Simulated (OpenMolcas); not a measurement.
# Tb³⁺ in Cs2NaYCl6: RASSCF levels and susceptibility

Which state of Tb³⁺ lies lowest among these ligands, how large is the field, and what χT follows?

Program: OpenMolcas 26.06. Level of theory: state-averaged RASSCF, spin-orbit coupling by RASSI with atomic mean-field integrals. These are calculated values, not measurements, unless marked.

1 further run of the same task is left out (it didn't finish).

### Step 1. The atom as given

- Species: Tb³⁺ (terbium, Z = 65, 62 electrons)
- Basis: ANO-RCC-VDZP [7s6p4d2f1g], 200 functions with the ligands
- Scalar Hamiltonian: DKH2, point nucleus
- Inactive shells: 1s 2s 2p 3s 3p 3d 4s 4p 4d 5s 5p of the metal, and all ligand shells
- Active space: 8 electrons in 12 orbitals (RAS2 4f; RAS3 5d, at most 1 electrons)
- Some configurations of this space: 4f7 5d, 4f8
- Orbitals: optimised for the highest spin of each parity, averaged over all roots

Outer shells as boxes (Hund's rule):

4f7 5d
```
4f [↑ ][↑ ][↑ ][↑ ][↑ ][↑ ][↑ ]
5d [↑ ][  ][  ][  ][  ]
```

4f8
```
4f [↑↓][↑ ][↑ ][↑ ][↑ ][↑ ][↑ ]
```

Tb³⁺ is taken with its 6 nearest chloride ions at 2.661 Å, on the cation site of Cs2NaYCl6 (a = 10.7396 Å). The rest of the host is ab initio model potentials to 7.6 Å, with orthogonalisation functions on the cations behind the ligands, and point charges beyond; the distance is set by hand, nothing relaxes, and no local charge compensation is placed. Ligand basis ANO-RCC-VDZP.

```xyz
15

Tb    0.0000    0.0000    0.0000
Cl    2.6610    0.0000    0.0000
Cl    0.0000    2.6610    0.0000
Cl   -2.6610    0.0000    0.0000
Cl    0.0000   -2.6610    0.0000
Cl    0.0000    0.0000    2.6610
Cl    0.0000    0.0000   -2.6610
Cs    2.6849   -2.6849   -2.6849
Cs   -2.6849    2.6849    2.6849
Cs    2.6849   -2.6849    2.6849
Cs   -2.6849    2.6849   -2.6849
Cs    2.6849    2.6849   -2.6849
Cs   -2.6849   -2.6849    2.6849
Cs    2.6849    2.6849    2.6849
Cs   -2.6849   -2.6849   -2.6849
```

Each step is its own input file, run in one work folder so that later steps find the files of earlier ones. Labels, J, g values, rates, χT and fits are worked out afterwards by a script from the matrices that RASSI stores.

### Step 2. GATEWAY and SEWARD: basis and integrals

File a.inp:

```
&GATEWAY
Basis set
Tb.ANO-RCC-VDZP.
Tb1 0.0 0.0 0.0 Angstrom
End of basis
Basis set
Cl.ANO-RCC-VDZP.
L1 2.661000 0.000000 0.000000 Angstrom
L2 0.000000 2.661000 0.000000 Angstrom
L3 0.000000 0.000000 2.661000 Angstrom
End of basis
Basis set
Na.EMB-AIMP.Al-Abdalla.7s4p.1s1p.ECP.Cs2NaYCl6.
PseudoCharge
* 3 symmetry-unique lattice sites within 7.6 angstrom
End of basis
Basis set
Cs.EMB-AIMP.Al-Abdalla.0s.0s.ECP.Cs2NaYCl6.
PseudoCharge
* 4 symmetry-unique lattice sites within 7.6 angstrom
End of basis
Basis set
Cl.EMB-AIMP.Al-Abdalla.0s.0s.ECP.Cs2NaYCl6.
PseudoCharge
* 12 symmetry-unique lattice sites within 7.6 angstrom
End of basis
Basis set
Y.EMB-AIMP.Al-Abdalla.0s.0s.ECP.Cs2NaYCl6.
PseudoCharge
* 6 symmetry-unique lattice sites within 7.6 angstrom
End of basis
Symmetry
XYZ
AngMom=0.0 0.0 0.0
AMFI
RICD
XField
1564 Angstrom 0
* Evjen-weighted lattice charges
&SEWARD
```

Run with:

```bash
> OMP_NUM_THREADS=1 MOLCAS_MEM=3686 MOLCAS_PROJECT=a pymolcas a.inp > a.log
```

Standard output:

```text
Basis set label: TB.ANO-RCC...7S6P4D2F1G.

      Electronic valence basis set:
      ------------------
      Associated Effective Charge  65.000000 au
      Associated Actual Charge     65.000000 au
      Nuclear Model: Point charge

      Shell  nPrim  nBasis  Cartesian Spherical Contaminant
         s      25       7        X
         p      22       6        X
         d      15       4                 X
         f      11       2                 X
         g       4       1                 X
                  Relativistic Douglas-Kroll-Hess integrals:
                    - DKH order of Hamiltonian: 2
                    - DKH order of Properties : 0
                  Atomic mean-field integrals
```

### Step 3. Reference wave functions, septets, 7 roots

File a.inp:

```
&RASSCF
FileOrb=start.orb
Symmetry=1
Spin=7
nActEl=8 0 1
Inactive=42 39
Ras2=0 7
Ras3=5 0
CIRoot=7 7 1
SDav=7
CIMx=300
Iter=150 100
PrWF=0.3
OrbListing=Nothing
MaxOrb=1
LevShft=1.0
>>> COPY $Project.JobIph JOB001
```

Run with:

```bash
> OMP_NUM_THREADS=1 MOLCAS_MEM=3686 MOLCAS_PROJECT=a pymolcas a.inp > a.log
```

start.orb holds start orbitals that the driver prepared beforehand, or those of the step before.

Standard output, shortened:

```text
[...]
      Number of active orbitals                 12
[...]
      Spin quantum number                      3.0
[...]
      Active orbitals                            5   7
[...]
      Number of CSFs                             7
      Number of root(s) required                 7
[...]
 ###    WARNING: Problems in orbital optimization.                           ###
 ###                                                                         ###
 ###                                                                         ###
[...]
      Convergence after 15 iterations
[...]
      Natural orbitals and occupation numbers for root  1
      sym 1:   0.000000   0.000000   0.000000   0.000000   0.000000
      sym 2:   1.000000   2.000000   1.000000   1.000000   1.000000   1.000000   1.000000
      Natural orbitals and occupation numbers for root  2
      sym 1:   0.000000   0.000000   0.000000   0.000000   0.000000
      sym 2:   2.000000   1.000000   1.000000   1.000000   1.000000   1.000000   1.000000
      Natural orbitals and occupation numbers for root  3
      sym 1:   0.000000   0.000000   0.000000   0.000000   0.000000
      sym 2:   1.000000   1.000000   1.000000   1.000000   2.000000   1.000000   1.000000
::    RASSCF root number  1 Total energy: -14465.54542228
::    RASSCF root number  2 Total energy: -14465.54465418
[...]
::    RASSCF root number  4 Total energy: -14465.54465418
::    RASSCF root number  5 Total energy: -14465.54314227
::    RASSCF root number  6 Total energy: -14465.54314227
::    RASSCF root number  7 Total energy: -14465.54314227
```

The warning on the orbital optimisation comes with active orbitals that are nearly full or empty in all roots, whose rotations are then almost redundant.

### Step 4. RASSCF: nonets, 5 roots

File a.inp:

```
&RASSCF
FileOrb=start.orb
Symmetry=2
Spin=9
nActEl=8 0 1
Inactive=42 39
Ras2=0 7
Ras3=5 0
CIRoot=5 5 1
SDav=5
CIMx=300
Iter=150 100
PrWF=0.3
OrbListing=Nothing
MaxOrb=0
LevShft=1.0
>>> COPY $Project.JobIph JOB002
```

Run with:

```bash
> OMP_NUM_THREADS=1 MOLCAS_MEM=3686 MOLCAS_PROJECT=a pymolcas a.inp > a.log
```

Standard output, shortened:

```text
[...]
      Number of active orbitals                 12
[...]
      Spin quantum number                      4.0
[...]
      Active orbitals                            5   7
[...]
      Number of CSFs                             5
      Number of root(s) required                 5
[...]
      Convergence after 16 iterations
[...]
      Natural orbitals and occupation numbers for root  1
      sym 1:  -0.000000   1.000000   0.000000   0.000000   0.000000
      sym 2:   1.000000   1.000000   1.000000   1.000000   1.000000   1.000000   1.000000
      Natural orbitals and occupation numbers for root  2
      sym 1:   0.000000  -0.000000  -0.000000   1.000000  -0.000000
      sym 2:   1.000000   1.000000   1.000000   1.000000   1.000000   1.000000   1.000000
      Natural orbitals and occupation numbers for root  3
      sym 1:   1.000000   0.000000   0.000000   0.000000   0.000000
      sym 2:   1.000000   1.000000   1.000000   1.000000   1.000000   1.000000   1.000000
::    RASSCF root number  1 Total energy: -14465.46359581
::    RASSCF root number  2 Total energy: -14465.46359581
::    RASSCF root number  3 Total energy: -14465.46359581
::    RASSCF root number  4 Total energy: -14465.37140244
::    RASSCF root number  5 Total energy: -14465.37140244
```

### Step 5. Reference wave functions, septets, 87 roots

File a.inp:

```
&RASSCF
FileOrb=start.orb
Symmetry=2
Spin=7
nActEl=8 0 1
Inactive=42 39
Ras2=0 7
Ras3=5 0
CIRoot=87 87 1
SDav=245
CIMx=300
Iter=150 100
PrWF=0.3
OrbListing=Nothing
MaxOrb=0
CIOnly
LevShft=1.0
>>> COPY $Project.JobIph JOB003
```

Run with:

```bash
> OMP_NUM_THREADS=1 MOLCAS_MEM=3686 MOLCAS_PROJECT=a pymolcas a.inp > a.log
```

Standard output, shortened:

```text
[...]
      Number of active orbitals                 12
[...]
      Spin quantum number                      3.0
[...]
      Active orbitals                            5   7
[...]
      Number of CSFs                           245
      Number of root(s) required                87
[...]
      Natural orbitals and occupation numbers for root  1
      sym 1:   0.005819   0.005825   0.004161   0.981610   0.002585
      sym 2:   1.004957   0.997551   1.001723   0.997309   0.996210   1.004946   0.997303
      Natural orbitals and occupation numbers for root  2
      sym 1:   0.005832   0.981599   0.002736   0.006130   0.003703
      sym 2:   0.997304   1.004604   0.997576   0.997130   1.002062   0.996378   1.004946
      Natural orbitals and occupation numbers for root  3
      sym 1:   0.981599   0.005831   0.002737   0.006131   0.003702
      sym 2:   1.004609   1.002063   0.997576   0.997133   0.997301   1.004940   0.996379
::    RASSCF root number  1 Total energy: -14465.41086711
::    RASSCF root number  2 Total energy: -14465.41086711
[...]
::    RASSCF root number 27 Total energy: -14465.24670352
::    RASSCF root number 28 Total energy: -14465.24551408
::    RASSCF root number 29 Total energy: -14465.24551408
::    RASSCF root number 30 Total energy: -14465.24500572
```

CIOnly: the orbitals of an earlier block are kept, and only the CI is solved.

### Step 6. State interaction with spin-orbit coupling

File a.inp:

```
&RASSI
NrOfJobIphs=3 7 5 74
1 2 3 4 5 6 7
1 2 3 4 5
1 2 3 4 5 6 7 8 9 10 11 12 13 14 15 16 17 18 19 20 21 22 23 24 25 26 27
28 29 30 31 32 33 34 35 36 37 38 39 40 41 42 43 44 45 46 47 48 49 50 51
52 53 54 55 56 57 58 59 60 61 62 63 64 65 66 67 68 69 70 71 72 73 74
IphNames
JOB001
JOB002
JOB003
EJob
SpinOrbit
DIPRint=1.0
SOCoupling=1000.0
Subsets=2
Property=9
'ANGMOM' 1 'ANGMOM' 2 'ANGMOM' 3 'MLTPL  1' 1 'MLTPL  1' 2 'MLTPL  1' 3
'AMFI' 1 'AMFI' 2 'AMFI' 3
SOProperty=3
'ANGMOM' 1 'ANGMOM' 2 'ANGMOM' 3
```

Standard output, shortened:

```text
SPIN-FREE ENERGIES:
  (Shifted by EMIN (a.u.) =     -14465.5454222757)
 SF State       Relative EMIN(au)   Rel lowest level(eV)    D:o, cm**(-1)
     1             0.0000000000        0.0000000000              0.0000
     2             0.0007680962        0.0209009633            168.5776
     3             0.0007680962        0.0209009633            168.5776
     4             0.0007680962        0.0209009633            168.5776
     5             0.0022800033        0.0620420514            500.4029
     6             0.0022800033        0.0620420514            500.4029
     7             0.0022800033        0.0620420514            500.4029
     8             0.0818264641        2.2266115189          17958.8330
     9             0.0818264641        2.2266115189          17958.8330
    10             0.0818264641        2.2266115189          17958.8330
[...]
Eigenvalues of complex Hamiltonian:
   -----------------------------------
  (Shifted by EMIN (a.u.) =     -14465.5454222757)
 SO State       Relative EMIN(au)   Rel lowest level(eV)    D:o, cm**(-1)
     1            -0.0115011874        0.0000000000              0.0000
     2            -0.0113927018        0.0029520425             23.8098
     3            -0.0113927018        0.0029520424             23.8098
     4            -0.0113927019        0.0029520424             23.8098
     5            -0.0112617629        0.0065150729             52.5476
     6            -0.0112617629        0.0065150726             52.5476
     7            -0.0112617629        0.0065150730             52.5476
     8            -0.0107438467        0.0206082914            166.2171
     9            -0.0105424349        0.0260889852            210.4219
    10            -0.0105424349        0.0260889842            210.4218
    11            -0.0105424349        0.0260889839            210.4218
[...]
```

These steps took 1.8 min in all on 1 thread of Arm Neoverse V1, shared host.

Spin-free states, with their symmetry labels:

```csv
state,degeneracy,E (cm-1)
7A2,1,0
7T2,3,169
7T1,3,500
nonet,3,17959
septet,3,29531
nonet,2,38193
septet,2,50097
septet,3,62232
septet,1,62834
septet,3,63494
septet,3,64821
septet,3,64971
septet,3,65403
septet,1,65413
septet,2,65519
septet,3,65561
septet,2,65822
septet,3,65934
septet,3,65978
septet,2,66096
septet,3,66290
septet,3,66293
septet,1,66346
```

With spin-orbit coupling:

```tsv
E (cm-1)	Degeneracy	Label	2S+1
0.0	1	A1	7
23.8	3	T1	7
52.5	3	T2	7
166.2	1	A2	7
210.4	3	T2	7
225.2	2	E	7
1813	3	T1	7
1924	3	T2	7
1960	2	E	7
1988	3	T1	7
3328	1	A1	7
3342	3	T1	7
3354	2	E	7
3533	3	T2	7
4569	3	T1	7
4612	3	T2	7
4657	1	A2	7
5459	3	T2	7
5598	2	E	7
6108	3	T1	7
6404	1	A1	7
18565	3		9
18567	2		9
18575	3		9
```

The table of states holds 23 of 35 computed; the rest, higher up, is left out.

Powder χT (cm³ K/mol): 1.39 at 2 K, 3.46 at 5 K, 6.43 at 10 K, 9.28 at 20 K, 10.90 at 50 K, 11.41 at 100 K, 11.60 at 150 K, 11.70 at 200 K, 11.75 at 250 K, 11.78 at 300 K.

The orbitals of the open shell are 100 to 100 % metal; the Mulliken charge of the metal is +1.68 e.

Stevens parameters of the J = 6 multiplet, 225 cm⁻¹ wide (cm⁻¹): B40 = 1.571e-02, B44 = 7.868e-02, B60 = -4.160e-06, B64 = 9.075e-05.

### Step 7. Results

| quantity | value |
| --- | --- |
| method | RASSCF |
| spin-free ground state | 7A2, 1-fold in its orbital part |
| first state of the same spin within the active space | 7T2 at 169 cm⁻¹ |
| lowest level | 1-fold A1 |
| next level | 23.8 cm⁻¹ |
| χT at 300 K | 11.78 cm³ K/mol |
| effective moment at 300 K | 9.71 μB |

**Reading.** The spin-free ground state (7A2) is 1-fold and has less than the highest spin computed. The septets rest on orbitals optimised for another spin in at least one step, which raises them against the optimised states. Not all states of the active space went into the spin-orbit step. High states of lower spin are left out of the spin-orbit mixing, and CASSCF puts spin-flip levels too high. Spin-orbit splittings of 6p shells come out too small at this level. Without dynamic correlation the f → d energies can be off by 10000 cm-1.
